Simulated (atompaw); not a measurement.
# A PAW (atompaw) potential for Pm, from input to tests

Task: generate the file, and judge it by its logarithmic derivatives, its ghosts and its cutoff.

Method: atompaw 4.2.0.5, PBE, scalar-relativistic.

### 1 The design

The settings as typed:

| Item | Value |
| --- | --- |
| element | promethium (Pm, Z = 61) |
| type | PAW |
| frozen core | [Kr] |
| valence charge | 25 |
| reference configuration | 4d10 4f4 5s2 5p6 5d0 6s0 6p0 (charge +3) |
| partial waves | 5s (bound): rc 1.55 bohr; 6s (bound, empty): rc 2.10 bohr; 5p (bound): rc 2.20 bohr; 6p (bound, empty): rc 3.00 bohr; 4d (bound): rc 0.75 bohr; 5d (bound, empty): rc 3.00 bohr; 4f (bound): rc 1.55 bohr; 4f channel at -1.7 Ry: rc 1.55 bohr |
| local potential | bessel scheme, radius 2.55 bohr |
| core correction | smooth core density matched at 2.70 bohr |
| augmentation charge | sinc compensation charge, radius 2.95 bohr; PAW radius 3.00 bohr; waves and projectors: custom rrkj vanderbiltortho |

The outer shells as boxes (Hund's rule for the drawing; the calculation is spin-unpolarised):

```
[Kr] core
4d [↑↓][↑↓][↑↓][↑↓][↑↓]
4f [↑ ][↑ ][↑ ][↑ ][  ][  ][  ]
5s [↑↓]
5p [↑↓][↑↓][↑↓]
5d [  ][  ][  ][  ][  ]
6s [  ]
6p [  ][  ][  ]
```

### 2 Generating the potential

Pm.input reads:

```
Pm 61
GGA-PBE scalarrelativistic loggrid 2001 logderivrange -13 5 451
6 6 5 4 0 0
6 0 0
6 1 0
5 2 0
4 3 4
0 0 0
c
c
c
c
v
v
c
c
c
v
v
c
v
v
v
3
3.00 2.95 2.55 2.70
n
n
n
y
-1.7
n
custom rrkj vanderbiltortho sinc
bessel
1.55
2.10
2.20
3.00
0.75
3.00
1.55
1.55
PWSCFOUT
UPFDX 0.0125d0 UPFXMIN -7.d0 UPFZMESH 61.d0
END
```

Run with:

```sh
$ atompaw < Pm.input > Pm.log
```

Output in the file Pm (summary file):

```text
 Completed calculations for Pm (AE)

 Exchange-correlation type: GGA, Perdew-Burke-Ernzerhof

 Radial integration grid is logarithmic 
 r0 =   1.1058793E-04 h =   6.7458638E-03   n =      2001 rmax =   8.0000000E+01

 Scalar relativistic calculation

 AEatom converged in  38 iterations
   nz     =  61.00
   delta  =       5.855912485474E-16

 All Electron Orbital energies:         
  n  l      occupancy      energy
  1  0      2.0000000E+00 -3.3114835E+03
  2  0      2.0000000E+00 -5.4031943E+02
  3  0      2.0000000E+00 -1.1966339E+02
  4  0      2.0000000E+00 -2.5627489E+01
  5  0      2.0000000E+00 -5.0914917E+00
  6  0      0.0000000E+00 -1.5905273E+00
  2  1      6.0000000E+00 -4.8273101E+02
  3  1      6.0000000E+00 -1.0158426E+02
  4  1      6.0000000E+00 -1.9684776E+01
  5  1      6.0000000E+00 -3.6043918E+00
  6  1      0.0000000E+00 -1.2241425E+00
  3  2      1.0000000E+01 -7.6814014E+01
  4  2      1.0000000E+01 -1.1289556E+01
  5  2      0.0000000E+00 -1.7858503E+00
  4  3      4.0000000E+00 -2.3265149E+00

 Total energy
   Total                    :   -20038.19113309388194

 ---
 Completed calculations for Pm (SC)

 Exchange-correlation type: GGA, Perdew-Burke-Ernzerhof

 Radial integration grid is logarithmic 
 r0 =   1.1058793E-04 h =   6.7458638E-03   n =      2001 rmax =   8.0000000E+01

 Scalar relativistic calculation

 SCatom converged in   5 iterations
   nz     =  61.00
   delta  =       6.515708687196E-15

 Valence Electron Orbital energies:         
  n  l      occupancy      energy
   5  0      2.0000000E+00 -5.0914917E+00
   6  0      0.0000000E+00 -1.5905273E+00
   5  1      6.0000000E+00 -3.6043918E+00
   6  1      0.0000000E+00 -1.2241425E+00
   4  2      1.0000000E+01 -1.1289556E+01
   5  2      0.0000000E+00 -1.7858503E+00
   4  3      4.0000000E+00 -2.3265149E+00

 Total energy
   Total                    :   -20038.19113304297207
   Valence                  :     -970.62901561413287

 PAW parameters: 
       lmax =            3
         rc =    3.0147036244253580     
        irc =         1515
   rc_shape =    2.9543042762731537     
    rc_vloc =    2.5640661720203699     
    rc_core =    2.7062489457014269     
   Vloc: truncated form - Vps(r)=A.sin(qr)/r for r<rc
   Projector type: RRKJ pseudization + Vanderbilt ortho.
   Sinc^2 compensation charge shape zeroed at   2.9543E+00

 Number of basis functions     8
 No.   n  nodes  l      Energy         Cp coeff         Occ
  1    5    4    0   -0.5091492E+01 -0.3883326E+00  0.2000000E+01
  2    6    5    0   -0.1590527E+01 -0.7139417E+01  0.0000000E+00
  3    5    3    1   -0.3604392E+01 -0.4367195E+00  0.6000000E+01
  4    6    4    1   -0.1224142E+01  0.7234484E+01  0.0000000E+00
  5    4    1    2   -0.1128956E+02 -0.3189908E-01  0.1000000E+02
  6    5    2    2   -0.1785850E+01 -0.2020154E+01  0.0000000E+00
  7    4    0    3   -0.2326515E+01 -0.3038325E+01  0.4000000E+01
  8  999    1    3   -0.1700000E+01 -0.1344342E+02  0.0000000E+00

 Eigenvalues of overlap operator (in the basis of projectors):
    1        1.42630415E-01
    2        4.68875485E-01
    3        8.69386719E-01
    4        4.48931941E+00
    5        4.51187651E+00
    6        8.56722422E+00
    7        6.61583148E+01
    8        2.60158250E+02

 Orbital leakage outside PAW augmentation regions
   orb  is_core?  %out_of_sphere
   1 0    T           0.00
   2 0    T           0.00
   3 0    T           0.00
   4 0    T           0.00
   5 0    F           0.37
   6 0    F          58.09
   2 1    T           0.00
   3 1    T           0.00
   4 1    T           0.00
   5 1    F           1.72
   6 1    F          76.51
   3 2    T           0.00
   4 2    F           0.00
   5 2    F          16.42
   4 3    F           0.39

 Summary of PAW energies
   Total valence energy     :   -970.62901389798481
   Smooth energy            :    168.48687831998637
   One center               :  -1139.11589221797112
   Smooth kinetic           :    297.64330352714023
   Vloc energy              :   -129.42708663230457
   Smooth exch-corr         :    -40.50101172661771
   One-center xc            :   -414.83498021771959
```

Wall time 20 s (1 thread, shared host).

All-electron and pseudo partial waves u(r) = r·R(r), from the program's wave files:

```
r (bohr)    6p AE    6p PS    5d AE   5d PS
   0.115  -0.0400  -0.0011   0.2002  0.0005
   0.231  -0.1080  -0.0045   0.1102  0.0042
   0.346   0.0918  -0.0096  -0.1656  0.0137
   0.462   0.2036  -0.0160  -0.3254  0.0316
   0.577   0.1659  -0.0228  -0.3229  0.0591
   0.692   0.0450  -0.0292  -0.2139  0.0970
   0.808  -0.0947  -0.0342  -0.0547  0.1456
   0.923  -0.2124  -0.0367   0.1129  0.2027
   1.038  -0.2934  -0.0358   0.2692  0.2669
   1.154  -0.3350  -0.0306   0.4056  0.3361
   1.269  -0.3401  -0.0203   0.5162  0.4061
   1.385  -0.3149  -0.0043   0.6028  0.4746
   1.500  -0.2667   0.0175   0.6657  0.5374
   1.615  -0.2021   0.0454   0.7082  0.5922
   1.731  -0.1261   0.0794   0.7333  0.6371
   1.846  -0.0449   0.1184   0.7435  0.6698
   1.962   0.0388   0.1624   0.7417  0.6900
   2.077   0.1205   0.2097   0.7303  0.6975
   2.192   0.1988   0.2594   0.7116  0.6934
   2.308   0.2724   0.3107   0.6871  0.6790
   2.423   0.3391   0.3613   0.6589  0.6566
   2.538   0.3990   0.4103   0.6279  0.6283
   2.654   0.4519   0.4566   0.5949  0.5958
   2.769   0.4968   0.4983   0.5613  0.5618
   2.885   0.5347   0.5349   0.5270  0.5271
   3.000   0.5650   0.5650   0.4931  0.4931
```

### 3 Logarithmic derivatives

Taken from the files of the generation run. The phase is arctan(r·u′/u) with u = r·R, unwrapped, with energies in Ry. A pole is an energy at which the radial function vanishes at the test radius. The pseudo phase is shifted by a multiple of π to meet the all-electron one at the reference energy. Levels narrower than the energy grid can be missing from the poles. The last column is the largest difference on the grid between −1 and +1 Ry.

| channel | radius (bohr) | reference (Ry) | poles AE | poles PS | window around the reference with phases within 0.05 rad (Ry) | largest difference near zero (rad) |
| --- | --- | --- | --- | --- | --- | --- |
| s | 3.02 | -1.59 | -5.04, 0.69 | -5.04, 0.67 | below 3.1 | 0.003 |
| p | 3.02 | -1.22 | -3.48, 1.92 | -3.48, 1.61 | below 2.6 | 0.020 |
| d | 3.02 | -1.79 | -1.25, 4.07 | -1.22 | below -0.2 | 0.647 |
| f | 3.02 | -2.33 | -2.30, 1.42 | -2.30, 1.56 | below 2.4 | 0.031 |

Phases (rad) along the scan:

```
E (Ry)    d AE    d PS    p AE    p PS
-13.00   1.472   1.472   1.470   1.469
-12.04   1.468   1.468   1.465   1.464
-11.08   1.462   1.462   1.459   1.459
-10.12   1.456   1.456   1.453   1.452
 -9.16   1.449   1.449   1.444   1.444
 -8.20   1.440   1.441   1.434   1.433
 -7.24   1.429   1.430   1.421   1.420
 -6.28   1.414   1.415   1.403   1.401
 -5.32   1.394   1.395   1.373   1.371
 -4.36   1.361   1.363   1.298   1.296
 -3.40   1.296   1.300  -1.628  -1.629
 -2.44   1.028   1.041  -1.836  -1.838
 -1.48  -1.458  -1.453  -2.094  -2.095
 -0.52  -1.749  -1.717  -3.675  -3.694
  0.44  -2.069  -1.891  -4.506  -4.524
  1.40  -3.938  -2.446  -4.665  -4.689
  2.36  -4.529  -4.113  -4.746  -4.787
  3.32  -4.657  -4.496  -4.819  -4.919
  4.28  -4.725  -4.611  -4.937  -5.540
```

### 4 Plane-wave convergence, by spherical Bessel functions

A separate test, outside the generator: the pseudo-atom's Hamiltonian at the reference potential is diagonalised in spherical Bessel functions j_l(qr) that vanish at 20 bohr, with q² up to the cutoff.

All-electron valence levels (Ry): 5s -5.0915, 6s -1.5905, 5p -3.6044, 6p -1.2241, 4d -11.2896, 5d -1.7859, 4f -2.3265. The lowest levels of each channel (Ry) by cutoff; the last column sums, over occupied levels, occupation times the distance from the level at 400 Ry. A positive value at high cutoff is not a bound level.

```
cutoff (Ry)     s #1     s #2     p #1     p #2      d #1     d #2     f #1  Σ f·Δε (mRy)
          8  -5.0876  -1.5722  -3.3922  -1.2238   -1.7743  -0.7425  -0.7292      102823.3
         25  -5.0906  -1.5904  -3.6042  -1.2242   -1.7858  -0.7523  -1.6883       97593.6
         50  -5.0914  -1.5905  -3.6044  -1.2242   -5.4787  -1.7859  -2.3207       58132.3
        100  -5.0915  -1.5905  -3.6044  -1.2242  -10.5849  -1.7859  -2.3264        7047.4
        180  -5.0915  -1.5905  -3.6044  -1.2242  -11.2836  -1.7859  -2.3265          60.3
        300  -5.0915  -1.5905  -3.6044  -1.2242  -11.2891  -1.7859  -2.3265           5.4
        400  -5.0915  -1.5905  -3.6044  -1.2242  -11.2896  -1.7859  -2.3265           0.0
```

The sum stays within 10 mRy from 300 Ry and within 1 mRy only somewhere over 300 Ry. The sum leaves out empty levels, which can need more. Ghost test: no level below the all-electron spectrum of its channel (s, p, d, f tested).

### 5 Results

| quantity | value |
| --- | --- |
| cutoffs for 10 and 1 mRy, occupied levels | 300 Ry and over 300 Ry |
| bound ghosts | none found |
| largest phase difference near zero energy, channels read | 0.647 rad |
| lowest eigenvalue of the overlap (Bessel basis) | 0.137 (s) |
| share of valence orbitals outside the PAW sphere | 5s 0 %, 6s 58 %, 5p 2 %, 6p 77 %, 4d 0 %, 5d 16 %, 4f 0 % |
| UPF file | written |

What this shows: It counts as very hard, with 300 Ry needed at the looser tolerance. The tighter tolerance needs over 300 Ry, and converged work needs a cutoff nearer that. The slowest occupied level is 4d: taken alone it needs 300 Ry to come within 1 mRy, against 80 Ry for 4f. No bound ghost shows below the valence levels. Near zero energy the largest phase difference among the channels read is 0.65 rad, in the d channel. These are tests on the free atom; a crystal test is still owed.
